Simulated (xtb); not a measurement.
**GaBNH5 (SMILES B[NH][GaH2]), step by step**

Aim: a structure relaxation (GFN2-xTB), then the harmonic vibrations, then vibrational wavenumbers of GaBNH5. 

The results are computed with xtb 6.7.1 later snapshot.

**1. The structure to begin with**

GaBNH5: 8 atoms, total charge 0, spin state singlet. As SMILES, `B[NH][GaH2]`. The shape is that of a PBE0-D4/def2-TZVP optimisation. The run starts from this shape.

Bond lengths: B1–N2 1.399 Å, N2–Ga3 1.854 Å, B1–H4 1.201 Å, B1–H5 1.201 Å, N2–H6 1.011 Å, Ga3–H7 1.556 Å, Ga3–H8 1.563 Å. Angles: B1–N2–Ga3 125.2°, B1–N2–H6 117.0°, Ga3–N2–H6 117.8°, N2–B1–H4 120.4°, N2–B1–H5 118.9°, N2–Ga3–H7 116.3°, N2–Ga3–H8 116.3°, H4–B1–H5 120.7°, H7–Ga3–H8 127.4°.

**2. A geometry optimisation at GFN2-xTB (run 1)**

Contents of .CHRG:

```
0
```

Contents of .UHF:

```
0
```

Contents of struc.xyz:

```xyz
8

B     -0.727600     0.943000    -0.767400
N     -0.464100     0.159700     0.362000
Ga     0.966800    -1.005500     0.543300
H     -1.682500     1.670400    -0.793700
H      0.016800     0.874300    -1.707100
H     -1.108300     0.239100     1.136500
H      1.936600    -1.099300    -0.670500
H      1.062200    -1.781700     1.896900
```

Run with:

```console
$ xtb struc.xyz --gfn 2 --opt vtight > run.log 2> xtb.err
```

Standard output:

```text
* xtb version 6.7.1
[...]
          :  # basis functions                  23          :
[...]
          :  # electrons                        16          :
[...]
          :  Hamiltonian                  GFN2-xTB          :
[...]
          :  net charge                          0          :
          :  unpaired electrons                  0          :
[...]
   *** convergence criteria satisfied after 12 iterations ***
[...]
   *** GEOMETRY OPTIMIZATION CONVERGED AFTER 12 ITERATIONS ***
[...]
   *** convergence criteria satisfied after 3 iterations ***
[...]
         ::                     SUMMARY                     ::
         :::::::::::::::::::::::::::::::::::::::::::::::::::::
         :: total energy              -7.910279918194 Eh    ::
         :: gradient norm              0.000015993935 Eh/a0 ::
         :: HOMO-LUMO gap              4.709173176051 eV    ::
         ::.................................................::
         :: SCC energy                -7.983423977652 Eh    ::
         :: -> isotropic ES            0.044477910770 Eh    ::
         :: -> anisotropic ES          0.007243870272 Eh    ::
         :: -> anisotropic XC          0.000536503377 Eh    ::
         :: -> dispersion             -0.003491078624 Eh    ::
         :: repulsion energy           0.073144059459 Eh    ::
         :: add. restraining           0.000000000000 Eh    ::
         :: total charge               0.000000000000 e     ::
         :::::::::::::::::::::::::::::::::::::::::::::::::::::
[...]
         8        2.0000           -0.4027019             -10.9581 (HOMO)
         9                         -0.2296430              -6.2489 (LUMO)
[...]
     #   Z          covCN         q      C6AA      α(0)
     1   5          2.747     0.254    17.590     7.020
     2   7          2.506    -0.315    28.156     7.880
     3  31          2.644     0.191   213.893    32.798
     4   1          0.938    -0.106     5.776     3.757
     5   1          0.937    -0.096     5.404     3.634
     6   1          0.861     0.182     1.200     1.716
     7   1          0.904    -0.045     3.979     3.121
     8   1          0.901    -0.065     4.485     3.313
[...]
molecular dipole:
                 x           y           z       tot (Debye)
 q only:       -0.069      -0.099       0.290
   full:       -0.029      -0.216       0.458       1.289
molecular quadrupole (traceless):
[...]
          | TOTAL ENERGY               -7.910279918194 Eh   |
          | GRADIENT NORM               0.000015993935 Eh/α |
          | HOMO-LUMO GAP               4.709173176051 eV   |
           -------------------------------------------------
[...]
```

Standard error:

```text
normal termination of xtb
```

Run time: 0.05 s. Hardware: 1 thread of Arm Neoverse V1, shared host.

The path in brief:

| step | energy from the first frame kept (eV) |
| --- | --- |
| 0 | 0.0000 |
| 1 | -0.0244 |
| 2 | -0.0270 |
| 3 | -0.0278 |
| 4 | -0.0287 |
| 5 | -0.0286 |
| 6 | -0.0292 |
| 7 | -0.0293 |
| 8 | -0.0293 |
| 9 | -0.0293 |
| 10 | -0.0294 |
| 11 | -0.0294 |

After the run. Bond lengths: B1–N2 1.403 Å, N2–Ga3 1.860 Å, B1–H4 1.174 Å, B1–H5 1.176 Å, N2–H6 1.019 Å, Ga3–H7 1.557 Å, Ga3–H8 1.567 Å. Angles: B1–N2–Ga3 129.2°, B1–N2–H6 115.6°, Ga3–N2–H6 115.2°, N2–B1–H4 120.6°, N2–B1–H5 117.6°, N2–Ga3–H7 121.7°, N2–Ga3–H8 115.9°, H4–B1–H5 121.8°, H7–Ga3–H8 122.4°.

**3. The harmonic vibrations at GFN2-xTB (run 2)**

Contents of start.xyz:

```xyz
8
start
B     -0.76844500     0.98140400    -0.78225700
N     -0.44432700     0.16887900     0.31445300
Ga     0.98105200    -1.00777000     0.52712300
H     -1.71512300     1.67461200    -0.75373800
H     -0.06028900     0.93912500    -1.71999000
H     -1.07848400     0.22992200     1.10951700
H      2.04200700    -1.21948500    -0.59224200
H      1.04350900    -1.76668600     1.89713500
```

Run with:

```console
$ xtb start.xyz --gfn 2 --hess > run.log
```

Standard output:

```text
* xtb version 6.7.1
[...]
          :  # basis functions                  23          :
[...]
          :  # electrons                        16          :
[...]
          :  Hamiltonian                  GFN2-xTB          :
[...]
          :  net charge                          0          :
          :  unpaired electrons                  0          :
[...]
   *** convergence criteria satisfied after 12 iterations ***
[...]
         ::                     SUMMARY                     ::
         :::::::::::::::::::::::::::::::::::::::::::::::::::::
         :: total energy              -7.910279918066 Eh    ::
         :: gradient norm              0.000016282562 Eh/a0 ::
         :: HOMO-LUMO gap              4.709200347383 eV    ::
         ::.................................................::
         :: SCC energy                -7.983423945142 Eh    ::
         :: -> isotropic ES            0.044476532332 Eh    ::
         :: -> anisotropic ES          0.007243541021 Eh    ::
         :: -> anisotropic XC          0.000536507380 Eh    ::
         :: -> dispersion             -0.003491055473 Eh    ::
         :: repulsion energy           0.073144027076 Eh    ::
         :: add. restraining           0.000000000000 Eh    ::
         :: total charge               0.000000000000 e     ::
         :::::::::::::::::::::::::::::::::::::::::::::::::::::
[...]
         8        2.0000           -0.4027016             -10.9581 (HOMO)
         9                         -0.2296430              -6.2489 (LUMO)
[...]
     #   Z          covCN         q      C6AA      α(0)
     1   5          2.747     0.254    17.590     7.020
     2   7          2.506    -0.315    28.156     7.880
     3  31          2.644     0.191   213.893    32.798
     4   1          0.938    -0.106     5.776     3.757
     5   1          0.937    -0.096     5.404     3.634
     6   1          0.861     0.182     1.200     1.716
     7   1          0.904    -0.045     3.979     3.121
     8   1          0.901    -0.065     4.485     3.313
[...]
molecular dipole:
                 x           y           z       tot (Debye)
 q only:       -0.069      -0.099       0.290
   full:       -0.029      -0.216       0.458       1.289
molecular quadrupole (traceless):
[...]
          | TOTAL ENERGY               -7.910279918178 Eh   |
          | TOTAL ENTHALPY             -7.856997666819 Eh   |
          | TOTAL FREE ENERGY          -7.892301687166 Eh   |
          | GRADIENT NORM               0.000015972859 Eh/α |
[...]
```

Standard error:

```text
normal termination of xtb
```

It also wrote vibspectrum:

```text
$vibrational spectrum
#  mode     symmetry     wave number   IR intensity    selection rules
#                         cm**(-1)      (km*mol⁻¹)        IR
     1                      -0.00         0.00000          -
     2                      -0.00         0.00000          -
     3                      -0.00         0.00000          -
     4                       0.00         0.00000          -
     5                       0.00         0.00000          -
     6                       0.00         0.00000          -
     7        a            133.30         1.73410         YES
     8        a            143.66         3.54893         YES
     9        a            267.55         8.34621         YES
    10        a            404.27        99.35397         YES
    11        a            423.77       219.93820         YES
    12        a            494.93        45.39750         YES
    13        a            673.13       285.67727         YES
    14        a            763.51        76.84651         YES
    15        a            867.37        98.29760         YES
    16        a            887.41        59.16991         YES
    17        a           1127.14         0.43263         YES
    18        a           1155.11        13.68620         YES
    19        a           1305.31       226.27012         YES
    20        a           1623.82       338.24939         YES
    21        a           1677.27       578.90099         YES
    22        a           2569.02       125.43058         YES
    23        a           2607.43       216.07991         YES
    24        a           3289.72         4.75112         YES
$end
```

Run time: 0.11 s. Hardware: 1 thread of Arm Neoverse V1, shared host.

**4. The harmonic vibrations at GFN2-xTB (B1 given mass 10.01294 u) (run 3)**

.CHRG is that of step 2.

.UHF is that of step 2.

Contents of detailed.inp:

```
$hess
   isotope: 1,10.01294
$end
```

Contents of mol.xyz:

```xyz
8

B     -0.76844500     0.98140400    -0.78225700
N     -0.44432700     0.16887900     0.31445300
Ga     0.98105200    -1.00777000     0.52712300
H     -1.71512300     1.67461200    -0.75373800
H     -0.06028900     0.93912500    -1.71999000
H     -1.07848400     0.22992200     1.10951700
H      2.04200700    -1.21948500    -0.59224200
H      1.04350900    -1.76668600     1.89713500
```

Run with:

```console
$ xtb --hess -I detailed.inp --gfn 2 -P 1 -- mol.xyz > run.log 2> xtb.err
```

Standard output:

```text
* xtb version 6.7.1
[...]
          :  # basis functions                  23          :
[...]
          :  # electrons                        16          :
[...]
          :  Hamiltonian                  GFN2-xTB          :
[...]
          :  net charge                          0          :
          :  unpaired electrons                  0          :
[...]
   *** convergence criteria satisfied after 12 iterations ***
[...]
         ::                     SUMMARY                     ::
         :::::::::::::::::::::::::::::::::::::::::::::::::::::
         :: total energy              -7.910279918066 Eh    ::
         :: gradient norm              0.000016282562 Eh/a0 ::
         :: HOMO-LUMO gap              4.709200347383 eV    ::
         ::.................................................::
         :: SCC energy                -7.983423945142 Eh    ::
         :: -> isotropic ES            0.044476532332 Eh    ::
         :: -> anisotropic ES          0.007243541021 Eh    ::
         :: -> anisotropic XC          0.000536507380 Eh    ::
         :: -> dispersion             -0.003491055473 Eh    ::
         :: repulsion energy           0.073144027076 Eh    ::
         :: add. restraining           0.000000000000 Eh    ::
         :: total charge               0.000000000000 e     ::
         :::::::::::::::::::::::::::::::::::::::::::::::::::::
[...]
         8        2.0000           -0.4027016             -10.9581 (HOMO)
         9                         -0.2296430              -6.2489 (LUMO)
[...]
     #   Z          covCN         q      C6AA      α(0)
     1   5          2.747     0.254    17.590     7.020
     2   7          2.506    -0.315    28.156     7.880
     3  31          2.644     0.191   213.893    32.798
     4   1          0.938    -0.106     5.776     3.757
     5   1          0.937    -0.096     5.404     3.634
     6   1          0.861     0.182     1.200     1.716
     7   1          0.904    -0.045     3.979     3.121
     8   1          0.901    -0.065     4.485     3.313
[...]
molecular dipole:
                 x           y           z       tot (Debye)
 q only:       -0.069      -0.099       0.290
   full:       -0.029      -0.216       0.458       1.289
molecular quadrupole (traceless):
[...]
          | TOTAL ENERGY               -7.910279918178 Eh   |
          | TOTAL ENTHALPY             -7.856857570814 Eh   |
          | TOTAL FREE ENERGY          -7.892093404463 Eh   |
          | GRADIENT NORM               0.000015972859 Eh/α |
[...]
```

Standard error:

```text
normal termination of xtb
```

Run time: 0.11 s. Hardware: 1 thread of Arm Neoverse V1, shared host.

**5. Summary of results**

| quantity | value |
| --- | --- |
| run 1, GFN2-xTB: total energy at the end | -7.91028 Eh |
| run 1, GFN2-xTB: dipole moment | 1.29 D |
| run 1, GFN2-xTB: HOMO energy | -10.96 eV |
| run 1, GFN2-xTB: LUMO energy | -6.25 eV |
| run 1, GFN2-xTB: HOMO–LUMO gap | 4.71 eV |
| run 1, GFN2-xTB: dispersion energy | -9.17 kJ/mol |
| run 1, GFN2-xTB: mean polarisability (D4 model) | 63.2 bohr³ |
| run 2, GFN2-xTB: lowest harmonic wavenumber | 133 cm⁻¹ |
| run 2, GFN2-xTB: highest harmonic wavenumber | 3290 cm⁻¹ |
| run 2, GFN2-xTB: zero-point energy | 122.1 kJ/mol |
| run 3, GFN2-xTB: lowest harmonic wavenumber | 134 cm⁻¹ |
| run 3, GFN2-xTB: zero-point energy | 122.5 kJ/mol |

The optimisation (run 1, GFN2-xTB) took 12 steps and changed the energy by -0.029 eV. Mulliken charges (run 1, GFN2-xTB) run from -0.32 on N2 to +0.25 on B1. All 18 modes (run 2, GFN2-xTB) are real, so the shape is a minimum at this level. All 18 modes (run 3, GFN2-xTB) are real, so the shape is a minimum at this level.
